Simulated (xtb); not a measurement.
# GFN0-xTB run of C2H9GaSi (SMILES C[SiH](C)[GaH2])

Aim: the vertical singlet–triplet gap of C2H9GaSi at GFN0-xTB, from 2 runs. 

Program for the calculation: xtb 6.7.1.

14 further runs of the same task are left out: 1 that didn't finish, 13 set aside as unsound or not needed.

### 1 The structure to begin with

The species is C2H9GaSi (13 atoms), meant as a singlet with charge 0. As SMILES, `C[SiH](C)[GaH2]`. Geometry: a GFN2-xTB relaxation, a rough one for these elements and not checked as a minimum.

Bond lengths: C1–Si2 1.916 Å, Si2–C3 1.918 Å, Si2–Ga4 2.424 Å, C1–H5 1.085 Å, C1–H6 1.090 Å, C1–H7 1.088 Å, Si2–H8 1.486 Å, C3–H9 1.086 Å, C3–H10 1.089 Å, C3–H11 1.088 Å, Ga4–H12 1.622 Å, Ga4–H13 1.627 Å. Some angles: C1–Si2–C3 109.5°, C1–Si2–Ga4 104.2°, C3–Si2–Ga4 109.3°, C1–Si2–H8 108.5°, C3–Si2–H8 108.6°, Ga4–Si2–H8 116.6°, Si2–C1–H5 113.4°, Si2–C1–H6 109.7°, Si2–C1–H7 110.2°, Si2–C3–H9 112.6°.

### 2 Energy and forces at GFN0-xTB

xtb.inp reads:

```
$chrg 0
$spin 0
$end
```

in.coord reads:

```
$coord angs
    -1.0852200     1.2319400    -0.6638200  C
    -0.1916500    -0.4467700    -0.4305500  Si
     1.6914800    -0.2123400    -0.7061600  C
    -0.5968600    -1.0170300     1.8905500  Ga
    -0.8349200     1.7269000    -1.5968000  H
    -0.8244400     1.9035600     0.1535600  H
    -2.1637600     1.0902500    -0.6378100  H
    -0.7044700    -1.3994000    -1.4499000  H
     1.9215100     0.1962400    -1.6862000  H
     2.1034300     0.4625000     0.0430200  H
     2.2103900    -1.1636100    -0.6120700  H
    -0.7758500    -2.4557100     2.6174500  H
    -0.7496400     0.0834700     3.0787400  H
$end
```

The run is started by

```bash
$ xtb in.coord -I xtb.inp --grad --gfn0 --json -P 1 | tee run.log
```

Standard output:

```text
* xtb version 6.7.1
   ID    Z sym.   atoms
    1    6 C      1, 3
    2   14 Si     2
    3   31 Ga     4
    4    1 H      5-13

           -------------------------------------------------
          |                Calculation Setup                |
           -------------------------------------------------

          program call               : xtb in.coord -I xtb.inp --grad --gfn0 --json -P 1
          coordinate file            : in.coord
          omp threads                :                     1

########################################################################
[WARNING] Please study the warnings concerning your input carefully
-1- prog_main_parseArguments: The use of '--gfn0' is discouraged, please use '--gfn 0' next time
########################################################################

           -------------------------------------------------
          |                 G F N 0 - x T B                 |
           -------------------------------------------------

      * Hamiltonian:
        H0-scaling (s, p, d)           2.000000    2.486800    2.270000
        zeta-weighting                 1.000000
      * Dispersion:
        s8                             2.850000
        a1                             0.800000
        a2                             4.600000
        s9                             0.000000
      * Repulsion:
        kExp                           1.500000
        rExp                           1.000000
      * Coulomb:
        alpha                          0.000000
        third order                    atomic
        anisotropic                    false
      * Polar bond correction:
        rad-shift                      0.053700
        strength                      -0.012900
        en-exp                         3.484700
        en-scale                       0.509700

          ...................................................
          :                      SETUP                      :
          :.................................................:
          :  # basis functions                  46          :
          :  # atomic orbitals                  44          :
          :  # shells                           28          :
          :  # electrons                        24          :
          :  electronic temp.          300.0000000     K    :
          :  accuracy                    1.0000000          :
          :  -> integral cutoff          0.2500000E+02      :
          :  -> integral neglect         0.1000000E-07      :
          ...................................................
  Checking positiv definite overlap ...  done.

         #    Occupation            Energy/Eh            Energy/eV
      -------------------------------------------------------------
         1        2.0000           -0.6353336             -17.2883
       ...           ...                  ...                  ...
         6        2.0000           -0.5255150             -14.3000
         7        2.0000           -0.5239826             -14.2583
         8        2.0000           -0.5096591             -13.8685
         9        2.0000           -0.4787794             -13.0282
        10        2.0000           -0.4547213             -12.3736
        11        2.0000           -0.4359096             -11.8617
        12        2.0000           -0.3800777             -10.3424 (HOMO)
        13                         -0.2374059              -6.4601 (LUMO)
        14                         -0.2361811              -6.4268
        15                         -0.2214337              -6.0255
        16                         -0.1674585              -4.5568
        17                         -0.1574680              -4.2849
       ...                                ...                  ...
        44                          2.6038058              70.8532
      -------------------------------------------------------------
                  HL-Gap            0.1426717 Eh            3.8823 eV
             Fermi-level            0.0000000 Eh            0.0000 eV

 EHT (total)                   0 d,  0 h,  0 min,  0.003 sec
 EHT setup                      ...        0 min,  0.000 sec (  2.027%)
 Coordination number            ...        0 min,  0.000 sec (  1.102%)
 EEQ model density              ...        0 min,  0.000 sec (  1.008%)
 D4 Dispersion                  ...        0 min,  0.000 sec (  3.760%)
 Integral evaluation            ...        0 min,  0.001 sec ( 29.028%)
 Cholesky factorization         ...        0 min,  0.000 sec (  1.020%)
 Zeroth order Hamiltonian       ...        0 min,  0.000 sec (  9.784%)
 Gradient calculation           ...        0 min,  0.001 sec ( 49.680%)

         :::::::::::::::::::::::::::::::::::::::::::::::::::::
         ::                     SUMMARY                     ::
         :::::::::::::::::::::::::::::::::::::::::::::::::::::
         :: total energy             -12.302721639778 Eh    ::
         :: gradient norm              0.031549511089 Eh/a0 ::
         :: HOMO-LUMO gap              3.882295443688 eV    ::
         ::.................................................::
         :: H0 energy                -12.386710134504 Eh    ::
         :: repulsion energy           0.154619495316 Eh    ::
         :: electrostat energy        -0.067368788917 Eh    ::
         :: -> Gsolv                   0.000000000000 Eh    ::
         ::    -> Gsasa                0.000000000000 Eh    ::
         ::    -> Gshift               0.000000000000 Eh    ::
         :: dispersion energy         -0.003262211672 Eh    ::
         :: short-range corr.          0.000000000000 Eh    ::
         :: add. restraining           0.000000000000 Eh    ::
         :: total charge              -0.000000000000 e     ::
         :::::::::::::::::::::::::::::::::::::::::::::::::::::

           -------------------------------------------------
          |                Property Printout                |
           -------------------------------------------------

    * Orbital Energies and Occupations

         #    Occupation            Energy/Eh            Energy/eV
      -------------------------------------------------------------
         1        2.0000           -0.6353336             -17.2883
         2        2.0000           -0.6189369             -16.8421
         3        2.0000           -0.5722024             -15.5704
         4        2.0000           -0.5295560             -14.4100
         5        2.0000           -0.5286815             -14.3862
         6        2.0000           -0.5255150             -14.3000
         7        2.0000           -0.5239826             -14.2583
         8        2.0000           -0.5096591             -13.8685
         9        2.0000           -0.4787794             -13.0282
        10        2.0000           -0.4547213             -12.3736
        11        2.0000           -0.4359096             -11.8617
        12        2.0000           -0.3800777             -10.3424 (HOMO)
        13                         -0.2374059              -6.4601 (LUMO)
        14                         -0.2361811              -6.4268
        15                         -0.2214337              -6.0255
        16                         -0.1674585              -4.5568
        17                         -0.1574680              -4.2849
        18                         -0.1488928              -4.0516
        19                         -0.1382157              -3.7610
        20                         -0.1218690              -3.3162
        21                         -0.1081086              -2.9418
        22                         -0.1024579              -2.7880
        23                         -0.0973466              -2.6489
       ...                                ...                  ...
        44                          2.6038058              70.8532
      -------------------------------------------------------------
                  HL-Gap            0.1426717 Eh            3.8823 eV
             Fermi-level            0.0000000 Eh            0.0000 eV

     #   Z          covCN         q      C6AA      α(0)
     1   6 C        3.646    -0.697    43.666     9.599
     2  14 Si       3.578     0.480   139.129    21.888
     3   6 C        3.646    -0.696    43.616     9.594
     4  31 Ga       2.677     0.294   246.482    34.380
     5   1 H        0.925     0.172     1.251     1.749
     6   1 H        0.925     0.149     1.399     1.850
     7   1 H        0.925     0.146     1.418     1.862
     8   1 H        0.911    -0.128     6.657     4.036
     9   1 H        0.925     0.171     1.260     1.755
    10   1 H        0.925     0.151     1.388     1.842
    11   1 H        0.925     0.146     1.420     1.863
    12   1 H        0.879    -0.097     5.466     3.660
    13   1 H        0.876    -0.091     5.290     3.601

 Mol. C6AA /au·bohr⁶  :       2955.694525
 Mol. C8AA /au·bohr⁸  :     146652.998442
 Mol. α(0) /au        :         97.680890

Wiberg/Mayer (AO) data.
largest (>0.10) Wiberg bond orders for each atom

 ---------------------------------------------------------------------------
     #   Z sym  total        # sym  WBO       # sym  WBO       # sym  WBO
 ---------------------------------------------------------------------------
     1   6 C    3.885 --     2 Si   0.953     7 H    0.951     5 H    0.950
                             6 H    0.948
     2  14 Si   3.945 --     3 C    0.954     1 C    0.953     4 Ga   0.936
                             8 H    0.836
     3   6 C    3.887 --     2 Si   0.954    11 H    0.952    10 H    0.950
                             9 H    0.950
     4  31 Ga   2.700 --     2 Si   0.936    13 H    0.790    12 H    0.790
     5   1 H    0.983 --     1 C    0.950
     6   1 H    0.982 --     1 C    0.948
     7   1 H    0.981 --     1 C    0.951
     8   1 H    0.923 --     2 Si   0.836
     9   1 H    0.983 --     3 C    0.950
    10   1 H    0.981 --     3 C    0.950
    11   1 H    0.981 --     3 C    0.952
    12   1 H    0.840 --     4 Ga   0.790
    13   1 H    0.841 --     4 Ga   0.790
 ---------------------------------------------------------------------------

Topologies differ in total number of bonds
Writing topology from bond orders to xtbtopo.mol

 dipole moment from electron density (au)
     X       Y       Z
   0.3136   0.3473  -0.9525  total (Debye):    2.697

           -------------------------------------------------
          | TOTAL ENERGY              -12.302721639778 Eh   |
          | GRADIENT NORM               0.031549511089 Eh/α |
          | HOMO-LUMO GAP               3.882295443688 eV   |
           -------------------------------------------------

------------------------------------------------------------------------
------------------------------------------------------------------------
 total:
 * wall-time:     0 d,  0 h,  0 min,  0.010 sec
 *  cpu-time:     0 d,  0 h,  0 min,  0.010 sec
 * ratio c/w:     0.998 speedup
 SCF:
 * wall-time:     0 d,  0 h,  0 min,  0.003 sec
 *  cpu-time:     0 d,  0 h,  0 min,  0.003 sec
 * ratio c/w:     0.994 speedup
```

Standard error:

```text
normal termination of xtb
```

Run time: 0.03 s. Hardware: 1 thread of Intel Xeon 6975P-C (Granite Rapids), shared host.

(Part 1 of 2 ends here.)
